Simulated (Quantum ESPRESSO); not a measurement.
# MoSe (Pm-3m) in Quantum ESPRESSO: further runs

The runs below take MoSe through single point, with LDA+U.

Program: Quantum ESPRESSO 7.5. These are calculated values, not measurements. Logs are shortened: lines on timing, memory, paths and dates and some standing lists are left out, and cuts for length are marked.

**1. The structure**

It takes space group Pm-3m (No. 221, cubic). The conventional cell has a = 3.500 Å, b = 3.500 Å, c = 3.500 Å, α = 90.00°, β = 90.00°, γ = 90.00°. Mo (site symmetry m-3m) has 8 Se at 3.03 Å as nearest neighbours. Around Se (site symmetry m-3m) lie 8 Mo at 3.03 Å.

The cell was built by a generator and needn't be a form met in nature.

**2. Single point, LDA+U**

The input, pw.in:

```
&CONTROL
  calculation = 'scf'
  prefix = 'pwscf'
  outdir = './tmp'
  pseudo_dir = './pseudo'
  tprnfor = .true.
  tstress = .true.
  disk_io = 'nowf'
/
&SYSTEM
  ibrav = 0
  nat = 2
  ntyp = 2
  ecutwfc = 60
  ecutrho = 440
  nbnd = 19
  input_dft = 'pz'
  occupations = 'smearing'
  smearing = 'fd'
  degauss = 0.00367493
/
&ELECTRONS
  conv_thr = 4d-10
  electron_maxstep = 120
  mixing_beta = 0.3
/
ATOMIC_SPECIES
Mo    95.9500 Mo_ONCV_PBE-1.0.oncvpsp.upf
Se    78.9710 Se_pbe_v1.uspp.F.UPF
CELL_PARAMETERS angstrom
   3.5002295900    0.0000000000    0.0000000000
   0.0000000000    3.5002295900    0.0000000000
   0.0000000000    0.0000000000    3.5002295900
ATOMIC_POSITIONS angstrom
Mo     0.0000000000    0.0000000000    0.0000000000
Se     1.7501147950    1.7501147950    1.7501147950
K_POINTS automatic
8 8 8 0 0 0
HUBBARD {ortho-atomic}
U Mo-4d 2.0
```

Potentials or basis: SSSP 1.3 efficiency PBE.

The run is started by

```
OMP_NUM_THREADS=1 pw.x -in pw.in > pw.out
```

pw.out:

```text
This program is part of the open-source Quantum ESPRESSO suite
     for quantum simulation of materials; please cite
         "P. Giannozzi et al., J. Phys.:Condens. Matter 21 395502 (2009);
         "P. Giannozzi et al., J. Phys.:Condens. Matter 29 465901 (2017);
         "P. Giannozzi et al., J. Chem. Phys. 152 154105 (2020);
     in publications or presentations arising from this work. More details at

     IMPORTANT: XC functional enforced from input :
     Exchange-correlation= PZ
                           (   1   1   0   0   0   0   0)
     Any further DFT definition will be discarded
     Please, verify this is what you really want

     Message from routine setup:
     using ibrav=0 with symmetry is DISCOURAGED, use correct ibrav instead

     G-vector sticks info
     --------------------
     sticks:   dense  smooth     PW     G-vecs:    dense   smooth      PW
     Sum        1533     845    253                45025    18037    3071

     Using Slab Decomposition

     bravais-lattice index     =            0
     lattice parameter (alat)  =       6.6145  a.u.
     unit-cell volume          =     289.3918 (a.u.)^3
     number of atoms/cell      =            2
     number of atomic types    =            2
     number of electrons       =        20.00
     number of Kohn-Sham states=           19
     kinetic-energy cutoff     =      60.0000  Ry
     charge density cutoff     =     440.0000  Ry
     scf convergence threshold =      4.0E-10
     mixing beta               =       0.3000
     number of iterations used =            8  plain     mixing
     Exchange-correlation= PZ
                           (   1   1   0   0   0   0   0)
     Hubbard projectors: ortho-atomic
     Hubbard parameters of DFT+U (Dudarev formulation) in eV:
     U(Mo-4d) =  2.0000

     Internal variables: lda_plus_u =T, lda_plus_u_kind = 0

     Internal variables: orbital_resolved =F, hub_pot_fix =F, apply_U = F

     celldm(1)=   6.614475  celldm(2)=   0.000000  celldm(3)=   0.000000
     celldm(4)=   0.000000  celldm(5)=   0.000000  celldm(6)=   0.000000

     crystal axes: (cart. coord. in units of alat)
               a(1) = (   1.000000   0.000000   0.000000 )
               a(2) = (   0.000000   1.000000   0.000000 )
               a(3) = (   0.000000   0.000000   1.000000 )

     reciprocal axes: (cart. coord. in units 2 pi/alat)
               b(1) = (  1.000000  0.000000  0.000000 )
               b(2) = (  0.000000  1.000000  0.000000 )
               b(3) = (  0.000000  0.000000  1.000000 )

     PseudoPot. # 1 for Mo read from file:
     Mo_ONCV_PBE-1.0.oncvpsp.upf
     Pseudo is Norm-conserving, Zval = 14.0
     Generated using ONCVPSP code by D. R. Hamann
     Using radial grid of 1526 points,  6 beta functions with:
                l(1) =   0
                l(2) =   0
                l(3) =   1
                l(4) =   1
                l(5) =   2
                l(6) =   2

     PseudoPot. # 2 for Se read from file:
     Se_pbe_v1.uspp.F.UPF
     Pseudo is Ultrasoft + core correction, Zval =  6.0
     Generated by new atomic code, or converted to UPF format
     Using radial grid of  877 points,  6 beta functions with:
                l(1) =   0
                l(2) =   0
                l(3) =   1
                l(4) =   1
                l(5) =   2
                l(6) =   2
     Q(r) pseudized with  8 coefficients,  rinner =    1.300   1.300   1.300
                                                       1.300   1.300

     atomic species   valence    mass     pseudopotential
     Mo               14.00    95.95000     Mo( 1.00)
     Se                6.00    78.97100     Se( 1.00)

     48 Sym. Ops., with inversion, found

   Cartesian axes

     site n.     atom                  positions (alat units)
         1        Mo     tau(   1) = (   0.0000000   0.0000000   0.0000000  )
         2        Se     tau(   2) = (   0.5000000   0.5000000   0.5000000  )

     number of k points=    35  Fermi-Dirac smearing, width (Ry)=  0.0037
                       cart. coord. in units 2pi/alat
        k(    1) = (   0.0000000   0.0000000   0.0000000), wk =   0.0039062
        k(    2) = (   0.0000000   0.0000000   0.1250000), wk =   0.0234375
        k(    3) = (   0.0000000   0.0000000   0.2500000), wk =   0.0234375
        k(    4) = (   0.0000000   0.0000000   0.3750000), wk =   0.0234375
        k(    5) = (   0.0000000   0.0000000  -0.5000000), wk =   0.0117188
        k(    6) = (   0.0000000   0.1250000   0.1250000), wk =   0.0468750
[... 27 lines left out ...]
        k(   34) = (   0.3750000  -0.5000000  -0.5000000), wk =   0.0234375
        k(   35) = (  -0.5000000  -0.5000000  -0.5000000), wk =   0.0039062

     Dense  grid:    45025 G-vectors     FFT dimensions: (  45,  45,  45)

     Smooth grid:    18037 G-vectors     FFT dimensions: (  36,  36,  36)

     Initial potential from superposition of free atoms

     starting charge      19.9989, renormalised to      20.0000

     STARTING HUBBARD OCCUPATIONS:

     =================== HUBBARD OCCUPATIONS ===================
     ------------------------ ATOM    1 ------------------------
     Tr[ns(  1)] =   4.00000
     eigenvalues:
       0.400  0.400  0.400  0.400  0.400
     eigenvectors (columns):
       1.000  0.000  0.000  0.000  0.000
       0.000  1.000  0.000  0.000  0.000
       0.000  0.000  1.000  0.000  0.000
       0.000  0.000  0.000  1.000  0.000
       0.000  0.000  0.000  0.000  1.000
     occupation matrix ns (before diag.):
       0.400  0.000  0.000  0.000  0.000
       0.000  0.400  0.000  0.000  0.000
       0.000  0.000  0.400  0.000  0.000
       0.000  0.000  0.000  0.400  0.000
       0.000  0.000  0.000  0.000  0.400

     Number of occupied Hubbard levels =    4.0000

     Atomic wfc used for Hubbard projectors are orthogonalized

     Starting wfcs are   14 randomized atomic wfcs +    5 random wfcs

     Self-consistent Calculation

     iteration #  1     ecut=    60.00 Ry     beta= 0.30
     Davidson diagonalization with overlap
     ethr =  1.00E-02,  avg # of iterations =  4.3

     =================== HUBBARD OCCUPATIONS ===================
     ------------------------ ATOM    1 ------------------------
     Tr[ns(  1)] =   5.01532
     eigenvalues:
       0.455  0.455  0.455  0.572  0.572
     eigenvectors (columns):
      -0.000 -0.000  0.000  0.042  0.999
      -0.216  0.234  0.948 -0.000 -0.000
      -0.637  0.702 -0.319 -0.000 -0.000
       0.000  0.000 -0.000 -0.999  0.042
       0.740  0.673  0.003  0.000  0.000
     occupation matrix ns (before diag.):
       0.572 -0.000 -0.000 -0.000  0.000
      -0.000  0.455 -0.000  0.000  0.000
      -0.000 -0.000  0.455  0.000  0.000
      -0.000  0.000  0.000  0.572 -0.000
       0.000  0.000  0.000 -0.000  0.455

     Number of occupied Hubbard levels =    5.0153

     Threshold (ethr) on eigenvalues was too large:
     Diagonalizing with lowered threshold

     Davidson diagonalization with overlap
     ethr =  6.62E-05,  avg # of iterations =  3.5

     total energy              =    -179.83701770 Ry
     estimated scf accuracy    <       0.01411833 Ry

     iteration #  2     ecut=    60.00 Ry     beta= 0.30
     Davidson diagonalization with overlap
     ethr =  7.06E-05,  avg # of iterations =  1.1

     total energy              =    -179.83745355 Ry
     estimated scf accuracy    <       0.00579624 Ry

     iteration #  3     ecut=    60.00 Ry     beta= 0.30
     Davidson diagonalization with overlap
     ethr =  2.90E-05,  avg # of iterations =  1.2

     total energy              =    -179.83799865 Ry
     estimated scf accuracy    <       0.00188079 Ry
[... 40 lines left out ...]
     total energy              =    -179.83823719 Ry
     estimated scf accuracy    <       0.00000028 Ry

     iteration # 10     ecut=    60.00 Ry     beta= 0.30
     Davidson diagonalization with overlap
     ethr =  1.40E-09,  avg # of iterations =  1.2

     total energy              =    -179.83823727 Ry
     estimated scf accuracy    <          4.0E-09 Ry

     iteration # 11     ecut=    60.00 Ry     beta= 0.30
     Davidson diagonalization with overlap
     ethr =  2.01E-11,  avg # of iterations =  4.5

     End of self-consistent calculation

     =================== HUBBARD OCCUPATIONS ===================
     ------------------------ ATOM    1 ------------------------
     Tr[ns(  1)] =   5.05522
     eigenvalues:
       0.435  0.435  0.435  0.612  0.612
     eigenvectors (columns):
      -0.000 -0.000  0.000 -0.049  0.999
      -0.217  0.239  0.946 -0.000 -0.000
      -0.634  0.703 -0.323 -0.000 -0.000
       0.000  0.000 -0.000 -0.999 -0.049
       0.743  0.670  0.001  0.000  0.000
     occupation matrix ns (before diag.):
       0.612 -0.000 -0.000 -0.000  0.000
      -0.000  0.435 -0.000  0.000  0.000
      -0.000 -0.000  0.435  0.000  0.000
      -0.000  0.000  0.000  0.612 -0.000
       0.000  0.000  0.000 -0.000  0.435

     Number of occupied Hubbard levels =    5.0552

          k = 0.0000 0.0000 0.0000 (  2301 PWs)   bands (ev):

   -50.0240 -23.9316 -23.9316 -23.9316  -3.1960   8.8926   8.8926   9.6367
     9.6367   9.6367  11.7447  11.7447  11.7447  11.8020  19.6852  19.6852
    24.8738  24.8738  24.8738

          k = 0.0000 0.0000 0.1250 (  2269 PWs)   bands (ev):

   -50.0234 -23.9439 -23.9305 -23.9305  -3.0868   7.9197   8.9612   9.4259
     9.4259   9.8127  11.7684  12.0543  12.0543  12.7936  19.2949  20.0660
    23.3644  23.3644  24.0143

          k = 0.0000 0.0000 0.2500 (  2268 PWs)   bands (ev):

   -50.0218 -23.9735 -23.9279 -23.9279  -2.7997   6.3454   9.0387   9.0387
     9.1369  10.5695  11.8265  12.7331  12.7331  14.0907  18.4547  20.3118
    21.3391  21.3391  23.3322
[... 55 lines left out ...]
          k = 0.0000 0.3750 0.3750 (  2266 PWs)   bands (ev):

   -50.0166 -23.9944 -23.9936 -23.9195  -2.0466   6.2106   6.7498   9.5352
     9.6531  10.9619  11.3300  12.0619  12.2213  14.7365  18.6561  20.3510
    21.4854  22.2321  24.6208

          k = 0.0000 0.3750-0.5000 (  2260 PWs)   bands (ev):

   -50.0160 -24.0056 -23.9925 -23.9185  -1.9647   6.1390   6.8361   9.3307
     9.8803  10.9696  11.2359  11.7810  12.2293  14.5156  18.8484  20.2643
    21.3133  22.8531  24.6692

          k = 0.0000-0.5000-0.5000 (  2216 PWs)   bands (ev):

   -50.0155 -24.0041 -24.0041 -23.9176  -1.8982   6.5656   6.5656   8.9958
    10.7047  10.8391  10.8391  11.0422  12.3586  14.3857  19.7519  19.7519
    20.9222  24.6189  24.6189

          k = 0.1250 0.1250 0.1250 (  2253 PWs)   bands (ev):

   -50.0220 -23.9424 -23.9412 -23.9412  -2.8844   7.8987   8.1380   8.1380
    10.1553  10.1553  11.8437  12.0160  12.0160  14.6102  19.8856  19.8856
    20.9262  22.5658  22.5658

          k = 0.1250 0.1250 0.2500 (  2275 PWs)   bands (ev):

   -50.0205 -23.9709 -23.9392 -23.9385  -2.6264   6.5732   8.1454   8.3682
     9.8068  10.8061  11.5253  12.1950  12.7650  15.5141  19.3537  19.4245
    20.7206  21.1678  22.7273

          k = 0.1250 0.1250 0.3750 (  2271 PWs)   bands (ev):
[... 29 lines left out ...]
          k = 0.1250 0.3750 0.3750 (  2257 PWs)   bands (ev):

   -50.0159 -23.9931 -23.9923 -23.9311  -1.9660   6.2793   6.6726   8.8965
     9.7808  11.0332  11.0781  12.2096  12.8874  14.8872  18.2597  19.4579
    21.1545  23.2297  24.5931

          k = 0.1250 0.3750-0.5000 (  2276 PWs)   bands (ev):

   -50.0153 -24.0042 -23.9912 -23.9300  -1.8808   6.1444   6.7386   9.0884
     9.5607  10.9878  11.0338  12.3022  12.7940  14.6163  18.4736  19.0023
    21.5371  23.4837  25.1655

          k = 0.1250-0.5000-0.5000 (  2272 PWs)   bands (ev):

   -50.0147 -24.0027 -24.0027 -23.9290  -1.8082   6.4671   6.4671   9.1338
     9.3098  11.0799  11.0799  12.3674  12.3901  14.3984  18.8665  18.8665
    21.5836  23.8825  25.6537

          k = 0.2500 0.2500 0.2500 (  2256 PWs)   bands (ev):

   -50.0172 -23.9662 -23.9639 -23.9639  -2.1978   7.1601   7.1834   7.1834
    10.4483  10.4483  11.4063  12.7915  12.7915  15.3758  19.2617  19.2617
    21.2515  21.7078  21.7078

          k = 0.2500 0.2500 0.3750 (  2270 PWs)   bands (ev):

   -50.0157 -23.9928 -23.9624 -23.9610  -1.9674   6.2000   7.0941   7.8262
    10.3172  10.8119  11.0981  12.4955  13.5208  15.3615  17.8923  18.2537
    21.7127  22.4598  23.9555

          k = 0.2500 0.2500-0.5000 (  2278 PWs)   bands (ev):

   -50.0151 -24.0044 -23.9611 -23.9598  -1.8634   5.8331   7.0541   8.1899
    10.2904  10.6859  11.0887  12.4402  13.8818  15.5705  17.2991  17.5173
    21.7292  23.5048  24.3862

          k = 0.2500 0.3750 0.3750 (  2281 PWs)   bands (ev):

   -50.0141 -23.9898 -23.9891 -23.9588  -1.7567   6.4007   6.4954   7.6312
    10.3682  11.0816  11.1926  12.6578  13.4778  15.1481  17.0684  17.8240
    22.0206  23.1145  24.9338

          k = 0.2500 0.3750-0.5000 (  2282 PWs)   bands (ev):

   -50.0135 -24.0009 -23.9881 -23.9576  -1.6621   6.1281   6.5163   7.6871
    10.2778  11.2139  11.4580  12.4927  13.6720  14.8902  17.0867  17.2724
    21.9517  23.1490  25.7704

          k = 0.2500-0.5000-0.5000 (  2284 PWs)   bands (ev):

   -50.0129 -23.9994 -23.9994 -23.9564  -1.5719   6.2499   6.2499   7.5456
    10.2072  11.7461  11.7461  12.3887  13.3963  14.4024  17.2083  17.2083
    21.2300  23.4914  27.5803

          k = 0.3750 0.3750 0.3750 (  2290 PWs)   bands (ev):

   -50.0125 -23.9869 -23.9859 -23.9859  -1.5217   6.3294   6.3294   6.7796
    11.2823  11.3352  11.3352  13.3862  13.3862  15.2065  16.2613  16.2613
    20.5912  25.3954  25.3954

          k = 0.3750 0.3750-0.5000 (  2288 PWs)   bands (ev):

   -50.0119 -23.9975 -23.9852 -23.9846  -1.4148   6.0807   6.2634   6.6712
    11.3899  11.4532  12.2148  12.7261  14.0109  15.2391  15.3462  16.0393
    19.8718  25.6373  26.5954

          k = 0.3750-0.5000-0.5000 (  2288 PWs)   bands (ev):

   -50.0112 -23.9961 -23.9961 -23.9836  -1.3017   6.0546   6.0546   6.4032
    11.5035  12.4102  12.7449  12.7449  13.9137  14.2688  15.5289  15.5289
    18.9135  26.3582  28.7978

          k =-0.5000-0.5000-0.5000 (  2272 PWs)   bands (ev):

   -50.0106 -23.9947 -23.9947 -23.9947  -1.1766   5.9788   5.9788   5.9788
    12.4192  12.4192  13.9708  13.9708  13.9708  14.0681  14.0681  14.0681
    17.9038  29.3073  29.3073

     the Fermi energy is    11.2750 ev

!    total energy              =    -179.83823727 Ry
     estimated scf accuracy    <          7.5E-11 Ry
     smearing contrib. (-TS)   =      -0.00229084 Ry
     internal energy E=F+TS    =    -179.83594643 Ry

     The total energy is F=E-TS. E is the sum of the following terms:
     one-electron contribution =     -45.82192899 Ry
     hartree contribution      =      30.04814563 Ry
     xc contribution           =     -44.35505394 Ry
     ewald contribution        =    -119.88528529 Ry
     Hubbard energy            =       0.17817615 Ry

     convergence has been achieved in  11 iterations

     Forces acting on atoms (cartesian axes, Ry/au):

     atom    1 type  1   force =     0.00000000    0.00000000    0.00000000
     atom    2 type  2   force =     0.00000000    0.00000000    0.00000000

     Total force =     0.000000     Total SCF correction =     0.000000

     Computing stress (Cartesian axis) and pressure

          total   stress  (Ry/bohr**3)                   (kbar)     P=     -320.41
  -0.00217814   0.00000000   0.00000000         -320.41        0.00        0.00
   0.00000000  -0.00217814   0.00000000            0.00     -320.41        0.00
   0.00000000   0.00000000  -0.00217814            0.00        0.00     -320.41

=------------------------------------------------------------------------------=
   JOB DONE.
=------------------------------------------------------------------------------=
```

Run time: 28 s. Hardware: 1 thread of Arm Neoverse V2, shared host; peak memory 0.21 GiB.

What came out:

```yaml
Free_energy: -2446.8239 eV
Pressure: -32.0 GPa
Band_gap_on_the_k_mesh: none (metal or under the smearing width)
```

Eigenvalues of the final occupation matrices:
```csv
site,spin,trace,eigenvalues
Mo 1 4d,each,2.53,0.43 0.43 0.43 0.61 0.61
```

Caveat: the potentials were made for another functional, which shifts forces and pressure; the pressure on the cell as given is tens of GPa; U without spin polarisation on a metal has little footing.

(Continued in part 2 of 2.)
